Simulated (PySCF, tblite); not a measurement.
**C₆H₈O₃Se: geometry, infrared bands and NMR shifts**

Aim: predict the infrared bands and NMR shifts of C₆H₈O₃Se (`O=CCO[C@@H]1C=COC[Se]1`).

The runs use tblite 0.8.0 and PySCF 2.14.0, with density-fitted response routines of our own; the level of theory stands in each step. All values are computed, except where a source is named. Atoms count from 0, in the outputs and in this text.

## 1. The starting structure

18 atoms, charge 0, multiplicity 1; geometry from: force field or distance geometry start.

Bonds of the start (Å): O0–C1 1.23, C1–C2 1.48, C2–O3 1.41, O3–C4 1.38, C4–C5 1.46, C5–C6 1.32, C6–O7 1.37, O7–C8 1.44, C8–Se9 1.94, Se9–C4 1.95, C1–H10 1.11, C2–H11 1.13, C2–H12 1.09, C4–H13 1.13, C5–H14 1.08, C6–H15 1.12, C8–H16 1.11, C8–H17 1.10.

## 2. Geometry optimisation with GFN2-xTB

Job settings and geometry (Å):

```
{"job": {"kind": "relax", "xc": "GFN2-xTB", "basis": "xTB"}, "charge": 0, "multiplicity": 1}
O      3.390700     1.507800     0.296900
C      2.507700     0.653100     0.353100
C      2.294100    -0.199300    -0.841200
O      1.255800    -1.127100    -0.616700
C      0.143500    -0.372900    -0.306200
C     -0.462500    -0.639000     0.999400
C     -1.604100    -0.146600     1.429300
O     -2.295800     0.685500     0.585100
C     -2.799800     0.226600    -0.678600
Se    -1.312300    -0.624200    -1.577500
H      1.921800     0.506400     1.281100
H      1.947800     0.474700    -1.681900
H      3.201000    -0.690100    -1.196000
H      0.376400     0.731000    -0.348900
H      0.070100    -1.282100     1.676800
H     -1.962000    -0.416100     2.453900
H     -3.008100     1.154200    -1.254600
H     -3.673100    -0.435500    -0.585700
```

Started as:

```console
> OMP_NUM_THREADS=1 python probes_run.py task.json out
```

The driver reads the jobs from task.json and runs them one after another.

Output:

```text
step      E/eV     max force
  0    -876.10068    3.393
  1    -876.34719    4.082
  2    -876.57500    0.956
  3    -876.67493    0.697
  4    -876.72378    0.641
  5    -876.76077    0.504
  6    -876.81628    0.515
  7    -876.84492    0.421
  8    -876.86157    0.280
  9    -876.87422    0.253
 10    -876.88473    0.253
 11    -876.89133    0.175
 12    -876.89572    0.143
 13    -876.89995    0.165
 14    -876.90488    0.255
 15    -876.90990    0.242
 16    -876.91395    0.157
 17    -876.91685    0.113
 18    -876.91918    0.112
 19    -876.92137    0.114
 20    -876.92348    0.114
 21    -876.92536    0.113
 22    -876.92703    0.118
 23    -876.92869    0.108
 24    -876.93048    0.117
 25    -876.93240    0.131
 26    -876.93433    0.126
 27    -876.93616    0.100
 28    -876.93785    0.099
 29    -876.93934    0.097
 30    -876.94064    0.122
 31    -876.94194    0.119
 32    -876.94340    0.093
 33    -876.94495    0.111
 34    -876.94648    0.104
 35    -876.94807    0.133
 36    -876.95015    0.152
 37    -876.95339    0.158
 38    -876.95843    0.213
 39    -876.96510    0.243
 40    -876.97237    0.196
 41    -876.97967    0.187
 42    -876.98617    0.186
 43    -876.98809    0.278
 44    -876.99494    0.219
 45    -876.99874    0.161
 46    -877.00563    0.150
 47    -877.00850    0.167
 48    -877.01285    0.160
 49    -877.01519    0.129
 50    -877.01764    0.110
 51    -877.01986    0.103
 52    -877.02228    0.135
 53    -877.02440    0.111
 54    -877.02669    0.095
 55    -877.02888    0.084
 56    -877.03115    0.113
 57    -877.03322    0.136
 58    -877.03538    0.112
 59    -877.03702    0.114
 60    -877.03883    0.110
 61    -877.04050    0.091
 62    -877.04336    0.119
 63    -877.04521    0.125
 64    -877.04734    0.103
 65    -877.04886    0.132
 66    -877.04994    0.084
 67    -877.05117    0.079
 68    -877.05272    0.078
 69    -877.05473    0.101
 70    -877.05598    0.100
 71    -877.05724    0.073
 72    -877.05812    0.070
 73    -877.05887    0.070
 74    -877.05951    0.066
 75    -877.05999    0.057
 76    -877.06032    0.060
 77    -877.06057    0.043
 78    -877.06086    0.041
 79    -877.06114    0.042
 80    -877.06157    0.042
 81    -877.06185    0.050
 82    -877.06215    0.053
 83    -877.06253    0.050
 84    -877.06302    0.050
 85    -877.06345    0.048
 86    -877.06381    0.049
 87    -877.06420    0.066
 88    -877.06484    0.081
 89    -877.06580    0.087
 90    -877.06685    0.076
 91    -877.06764    0.076
 92    -877.06812    0.057
 93    -877.06842    0.069
 94    -877.06891    0.047
 95    -877.06943    0.034
 96    -877.06978    0.040
 97    -877.07020    0.064
 98    -877.07099    0.089
 99    -877.07248    0.101
100    -877.07473    0.100
101    -877.07741    0.113
102    -877.07907    0.212
103    -877.07632    0.496
104    -877.08550    0.142
105    -877.08940    0.119
106    -877.09818    0.458
107    -877.10554    0.229
108    -877.11321    0.253
109    -877.12193    0.584
110    -877.13373    0.424
111    -877.14964    0.597
112    -877.16145    0.816
113    -877.18085    0.514
114    -877.19481    0.320
115    -877.20330    0.671
116    -877.21976    0.592
117    -877.23102    0.291
118    -877.24595    0.210
119    -877.25480    0.459
120    -877.26554    0.172
121    -877.27321    0.230
122    -877.27936    0.236
123    -877.28477    0.237
124    -877.28825    0.214
125    -877.29122    0.142
126    -877.29369    0.104
127    -877.29527    0.106
128    -877.29616    0.078
129    -877.29664    0.060
130    -877.29718    0.050
131    -877.29755    0.058
132    -877.29777    0.042
133    -877.29798    0.043
134    -877.29831    0.047
135    -877.29880    0.050
136    -877.29960    0.066
137    -877.30066    0.083
138    -877.30185    0.086
139    -877.30303    0.075
140    -877.30406    0.078
141    -877.30500    0.070
142    -877.30601    0.078
143    -877.30716    0.080
144    -877.30840    0.090
145    -877.30961    0.089
146    -877.31076    0.080
147    -877.31186    0.066
148    -877.31290    0.071
149    -877.31373    0.141
150    -877.31468    0.074
151    -877.31553    0.066
152    -877.31596    0.044
153    -877.31621    0.045
154    -877.31638    0.041
155    -877.31654    0.036
156    -877.31671    0.036
157    -877.31688    0.037
158    -877.31701    0.027
159    -877.31710    0.020
160    -877.31716    0.012
161    -877.31719    0.010
162    -877.31720    0.009
```

Relaxation path: (not every step is listed)

```csv
step,energy from step 0 (eV),largest force (eV/Å)
0,0.0000,3.3934
1,-0.2465,4.0817
2,-0.4743,0.9557
3,-0.5743,0.6970
4,-0.6231,0.6413
5,-0.6601,0.5043
6,-0.7156,0.5154
7,-0.7442,0.4213
8,-0.7609,0.2795
22,-0.8263,0.1181
36,-0.8495,0.1517
50,-0.9170,0.1095
64,-0.9467,0.1030
78,-0.9602,0.0409
92,-0.9674,0.0566
106,-0.9975,0.4582
120,-1.1649,0.1716
134,-1.1976,0.0472
148,-1.2122,0.0709
157,-1.2162,0.0369
158,-1.2163,0.0267
159,-1.2164,0.0204
160,-1.2165,0.0119
161,-1.2165,0.0105
162,-1.2165,0.0093
```

Distances of close pairs at the start and the end, largest changes first:

```csv
bond,before (Å),after (Å),change (Å)
C4–Se9,1.949,2.030,+0.081
O7–C8,1.436,1.385,-0.051
C8–Se9,1.935,1.978,+0.043
C6–H15,1.118,1.081,-0.037
O0–C1,1.230,1.196,-0.035
C4–H13,1.129,1.097,-0.032
C2–H11,1.132,1.102,-0.030
C4–C5,1.464,1.492,+0.028
```

The end geometry stands in the next job.

## 3. Infrared spectrum with GFN2-xTB

Job settings and geometry (Å):

```
{"job": {"kind": "ir", "xc": "GFN2-xTB", "basis": "xTB"}, "charge": 0, "multiplicity": 1}
O      4.001548     0.730441    -0.593972
C      3.013188     0.184197    -0.201376
C      1.780242    -0.076763    -1.033320
O      0.690912    -0.536652    -0.271198
C      0.047615     0.455428     0.465810
C     -0.822212    -0.135099     1.523960
C     -2.091523    -0.510380     1.373900
O     -2.862164    -0.437530     0.271579
C     -2.240605    -0.115013    -0.923318
Se    -1.138268     1.521872    -0.789334
H      2.927522    -0.208225     0.831394
H      1.508399     0.827104    -1.601615
H      2.013084    -0.870508    -1.751294
H      0.758966     1.172093     0.894581
H     -0.370712    -0.243766     2.497159
H     -2.664176    -0.895214     2.206332
H     -3.018519     0.044727    -1.670296
H     -1.542056    -0.900396    -1.240650
```

Output:

```text
mode    cm-1     km/mol
  1      42.1      3.43
  2      53.8      3.13
  3      87.3      6.76
  4     134.3      2.70
  5     175.6      3.22
  6     202.1      1.64
  7     246.5      9.24
  8     311.6      7.94
  9     342.8      4.48
 10     364.6     23.72
 11     433.2      1.92
 12     501.9      6.47
 13     549.7     25.04
 14     570.2      6.12
 15     619.3      7.13
 16     683.5      6.36
 17     757.1      5.14
 18     790.4      4.60
 19     879.5      3.90
 20     894.9     16.38
 21     933.8     64.76
 22     961.4    115.16
 23    1004.0     87.39
 24    1021.7     51.06
 25    1042.4     41.48
 26    1095.5    121.10
 27    1110.7     45.35
 28    1166.4    100.60
 29    1186.3      9.07
 30    1197.8     16.05
 31    1217.1     29.54
 32    1259.4     25.66
 33    1266.9      1.04
 34    1285.9     49.54
 35    1331.1     13.87
 36    1358.4     12.25
 37    1389.4     15.23
 38    1402.0      0.77
 39    1682.7    132.41
 40    1802.1    298.22
 41    2765.7     79.58
 42    2854.3     18.94
 43    2878.6      8.40
 44    2885.7     34.61
 45    2944.7      3.59
 46    2992.6      6.33
 47    3076.1      5.18
 48    3096.7     20.50
```

The strongest bands and the atoms that carry them (share of the mass-weighted mode):

```csv
cm⁻¹,km/mol,atoms
934,64.8,"C4 26 %, C6 16 %"
961,115.2,"C8 19 %, C4 17 %, O7 14 %"
1004,87.4,"C1 41 %, C2 38 %"
1096,121.1,"O3 43 %, C2 32 %"
1166,100.6,"H13 41 %, C4 14 %"
1683,132.4,"C6 49 %, C5 45 %"
1802,298.2,"C1 59 %, O0 40 %"
2766,79.6,H10 93 %
```

## 4. NMR shieldings: PBE0/pcSseg-1

The job, as its differences from that of step 3:

```diff
@@ -1,2 +1,2 @@
-{"job": {"kind": "ir", "xc": "GFN2-xTB", "basis": "xTB"}, "charge": 0, "multiplicity": 1}
+{"job": {"kind": "nmr", "xc": "PBE0", "basis": "pcSseg-1"}, "charge": 0, "multiplicity": 1}
 O      4.001548     0.730441    -0.593972
```

Level: GIAO PBE0/pcSseg-1 NMR shielding, non-relativistic, gas phase.

Output:

```text
coarse grid: 73728 points
cycle   1  E = -2859.3176644759  dE =  7.650e-01  |g| = 1.170e+00  |ddm| = 4.081e+00
cycle   2  E = -2858.8536169368  dE =  4.640e-01  |g| = 1.878e+00  |ddm| = 2.233e+00
cycle   3  E = -2859.4850977568  dE = -6.315e-01  |g| = 3.566e-01  |ddm| = 1.803e+00
cycle   4  E = -2859.5051480562  dE = -2.005e-02  |g| = 1.379e-01  |ddm| = 3.046e-01
cycle   5  E = -2859.5083527302  dE = -3.205e-03  |g| = 3.893e-02  |ddm| = 1.284e-01
cycle   6  E = -2859.5086212373  dE = -2.685e-04  |g| = 1.254e-02  |ddm| = 4.336e-02
cycle   7  E = -2859.5086542129  dE = -3.298e-05  |g| = 3.766e-03  |ddm| = 1.277e-02
cycle   8  E = -2859.5086563145  dE = -2.102e-06  |g| = 1.323e-03  |ddm| = 3.568e-03
final grid: 156928 points
cycle   9  E = -2859.5087197049  dE =  9.614e-07  |g| = 2.535e-03  |ddm| = 3.995e-03
cycle  10  E = -2859.5087153366  dE =  4.368e-06  |g| = 5.060e-03  |ddm| = 6.311e-03
cycle  11  E = -2859.5087211718  dE = -5.835e-06  |g| = 2.842e-04  |ddm| = 4.264e-03
cycle  12  E = -2859.5087211887  dE = -1.693e-08  |g| = 4.399e-05  |ddm| = 2.672e-04
cycle  13  E = -2859.5087211891  dE = -3.802e-10  |g| = 9.005e-06  |ddm| = 4.607e-05
converged SCF energy = -2859.5087211891

GIAO shielding tensors (ppm)
atom      isotropic    diamagn.    paramagn.     s11        s22        s33       span
  0 O     -383.880     390.981    -774.861  -1066.353   -463.313    378.026   1444.378
  1 C      -25.215     251.777    -276.992   -111.860    -39.863     76.078    187.939
  2 C      111.331     246.307    -134.977     94.701    101.580    137.711     43.011
  3 O      258.380     398.818    -140.438    234.998    251.219    288.923     53.925
  4 C      103.167     244.890    -141.723     64.527    100.744    144.230     79.703
  5 C       79.214     255.432    -176.219    -10.605     90.755    157.491    168.097
  6 C       31.661     247.100    -215.439    -72.198     51.620    115.560    187.758
  7 O      188.278     392.723    -204.445     48.869    172.457    343.508    294.639
  8 C      116.482     249.631    -133.149     77.924    110.518    161.004     83.080
  9 Se    1566.867    2999.748   -1432.881    920.048   1706.545   2074.010   1153.962
 10 H       21.436      28.673      -7.237     18.148     20.440     25.719      7.570
 11 H       27.215      30.123      -2.907     22.030     27.177     32.438     10.408
 12 H       27.818      28.387      -0.570     23.218     26.534     33.701     10.483
 13 H       26.734      31.649      -4.915     22.265     25.680     32.258      9.993
 14 H       26.078      30.867      -4.790     23.049     25.735     29.448      6.399
 15 H       25.038      27.599      -2.562     21.212     26.138     27.763      6.551
 16 H       26.088      29.192      -3.103     19.932     25.841     32.493     12.561
 17 H       25.824      31.066      -5.243     19.326     26.212     31.934     12.608
```

Wall time 70 s (1 thread of Arm Neoverse V2, shared host); peak memory 1 GiB.

The references, computed at this level on geometries of the same kind, shield at (ppm): 1H TMS 31.72, 13C TMS 186.9, 17O H2O 336.1, 77Se Me2Se 1758. Their shielding less the atom's gives the shift. The references are single molecules in the gas phase, so shifts against H2O, NH3, PH3, H3PO4 or CFCl3 are not on the usual liquid scales and can be off by tens of ppm.

| atoms | environment | σ (ppm) | δ (ppm) |
| --- | --- | --- | --- |
| C1 | aldehyde carbonyl carbon | -25.2 | 212.1 |
| C6 | alkene carbon bearing oxygen | 31.7 | 155.3 |
| C5 | β carbon of an enol-ether or enamine type C=C | 79.2 | 107.7 |
| C4 | allylic sp3 CH bonded to O and Se | 103.2 | 83.8 |
| C2 | sp3 CH2 bonded to O, α to a carbonyl | 111.3 | 75.6 |
| C8 | sp3 CH2 bonded to O and Se | 116.5 | 70.4 |
| H10 | hydrogen on an aldehyde carbonyl carbon | 21.44 | 10.28 |
| H15 | hydrogen on an alkene carbon bearing oxygen | 25.04 | 6.68 |
| H17 | hydrogen on an sp3 CH2 bonded to O and Se | 25.82 | 5.89 |
| H14 | hydrogen on a β carbon of an enol-ether or enamine type C=C | 26.08 | 5.64 |
| H16 | hydrogen on an sp3 CH2 bonded to O and Se | 26.09 | 5.63 |
| H13 | hydrogen on an allylic sp3 CH bonded to O and Se | 26.73 | 4.98 |
| H11 | hydrogen on an sp3 CH2 bonded to O, α to a carbonyl | 27.22 | 4.50 |
| H12 | hydrogen on an sp3 CH2 bonded to O, α to a carbonyl | 27.82 | 3.90 |
| O0 | aldehyde oxygen | -383.9 | 720.0 |
| O7 | ether oxygen | 188.3 | 147.8 |
| O3 | ether oxygen | 258.4 | 77.7 |
| Se9 | selenium bonded to 2 C, in a 6-membered ring | 1567 | 191 |

Charges from the same density, by scheme (e):

| atoms | Mulliken | IAO | Hirshfeld | ESP fit |
| --- | --- | --- | --- | --- |
| O0 | -0.34 | -0.37 | -0.22 | -0.47 |
| C1 | 0.19 | 0.25 | 0.13 | 0.57 |
| C2 | 0.03 | -0.12 | -0.01 | -0.21 |
| O3 | -0.46 | -0.37 | -0.12 | -0.26 |
| C4 | -0.07 | -0.01 | 0.03 | 0.42 |
| C5 | -0.17 | -0.26 | -0.11 | -0.79 |
| C6 | 0.23 | 0.07 | 0.04 | 0.33 |
| O7 | -0.42 | -0.30 | -0.10 | -0.29 |
| C8 | 0.01 | -0.17 | -0.02 | -0.08 |
| Se9 | -0.09 | 0.04 | 0.00 | -0.19 |

Mayer bond orders: O0–C1 2.04, C1–C2 0.96, C2–O3 0.91, O3–C4 0.90, C4–C5 1.00, C5–C6 1.80, C6–O7 1.07, O7–C8 0.91, C8–Se9 1.00, Se9–C4 1.00.

Ring of atoms C4, C5, C6, O7, C8, Se9: NICS(0) -2.8, NICS(1) -2.7, NICS(1)zz 0.3 ppm (means of both faces).

Orbitals, density, ELF and potential are computed afterwards from the orbital file.

Frontier orbitals at PBE0/pcSseg-1, with the share of their density that lies nearest to each atom:

```csv
orbital,energy (eV),lies on
HOMO,-6.57,Se9 70 %; C5 6 %
LUMO,-1.15,C1 40 %; O0 30 %; H10 10 %
```

ELF in a plane through or near 9 of the atoms.

Values, 10 rows by 14 columns:
```
0.00 0.00 0.00 0.00 0.00 0.00 0.00 0.00 0.00 0.00 0.00 0.00 0.00 0.00
0.00 0.00 0.00 0.00 0.00 0.00 0.00 0.00 0.00 0.00 0.00 0.00 0.00 0.00
0.00 0.00 0.00 0.00 0.00 0.01 0.00 0.01 0.01 0.75 0.94 0.00 0.00 0.00
0.00 0.00 0.00 0.00 0.10 0.43 0.01 0.03 0.63 0.80 0.82 0.00 0.00 0.00
0.00 0.02 0.59 0.43 0.50 0.25 0.67 0.09 0.50 0.70 0.79 0.39 0.00 0.00
0.00 0.10 0.78 0.81 0.14 0.23 0.77 0.39 0.19 0.63 0.70 0.25 0.00 0.00
0.00 0.01 0.37 0.09 1.00 0.15 0.08 0.61 0.26 0.18 0.96 0.11 0.00 0.00
0.00 0.00 0.00 0.03 0.93 0.07 0.01 0.97 0.94 0.07 0.99 0.42 0.00 0.00
0.00 0.00 0.00 0.00 0.00 0.00 0.00 0.76 0.70 0.00 0.00 0.00 0.00 0.00
0.00 0.00 0.00 0.00 0.00 0.00 0.00 0.00 0.00 0.00 0.00 0.00 0.00 0.00
```
The map spans 13.4 Å across and 10.0 Å up, centred on the molecule. Atoms in the plane (x, y in Å): C1 (-3.0, -0.3), C2 (-1.9, 0.7), C5 (1.1, -1.4), C6 (2.3, -1.0), O7 (2.9, 0.2), C8 (2.0, 1.3), H10 (-2.7, -1.4), H14 (0.8, -2.4), H15 (3.1, -1.7).

On the surface of density 0.002 e/bohr³ the electrostatic potential runs from -1.41 V near O0 to 1.34 V near H13.

## 5. Results

```
                                 quantity                                                value
strongest single infrared mode (GFN2-xTB)                                1802 cm⁻¹, 298 km/mol
             zero-point energy (GFN2-xTB)                                        81.3 kcal/mol
   13C shifts against TMS (PBE0/pcSseg-1)            212.1, 155.3, 107.7, 83.8, 75.6, 70.4 ppm
    1H shifts against TMS (PBE0/pcSseg-1)  10.28, 6.68, 5.89, 5.64, 5.63, 4.98, 4.50, 3.90 ppm
   17O shifts against H2O (PBE0/pcSseg-1)                               720.0, 147.8, 77.7 ppm
77Se shifts against Me2Se (PBE0/pcSseg-1)                                              191 ppm
    surface potential, least and greatest                                   -1.41 V and 1.34 V
```

What this shows: Over 162 steps the energy fell by 1.217 eV; of the close pairs, C4–Se9 changed most, 1.949 to 2.030 Å. No mode is imaginary among the 48: a minimum at this level. The strongest single mode, at 1802 cm⁻¹, moves mainly C1 and O0. Unscaled tight-binding wavenumbers are off by several per cent, some by more. Its intensities can rank the bands wrongly. The most deshielded carbon is C1 (aldehyde carbonyl carbon), at 212.1 ppm: the double bond to the heteroatom, with no lone-pair donor beside it, deshields it most. The most deshielded hydrogen is H10 (hydrogen on an aldehyde carbonyl carbon), at 10.28 ppm: deshielded by the polar, anisotropic C=O bond. At PBE0/pcSseg-1: The largest span, 1444 ppm, is at O0, where the paramagnetic term is -775 ppm. By nearest atom (PBE0/pcSseg-1), the HOMO sits on Se9 70 %; C5 6 % and the LUMO on C1 40 %; O0 30 %. Spin-orbit coupling is left out, which matters for shieldings and couplings at and beside the heavy atoms.
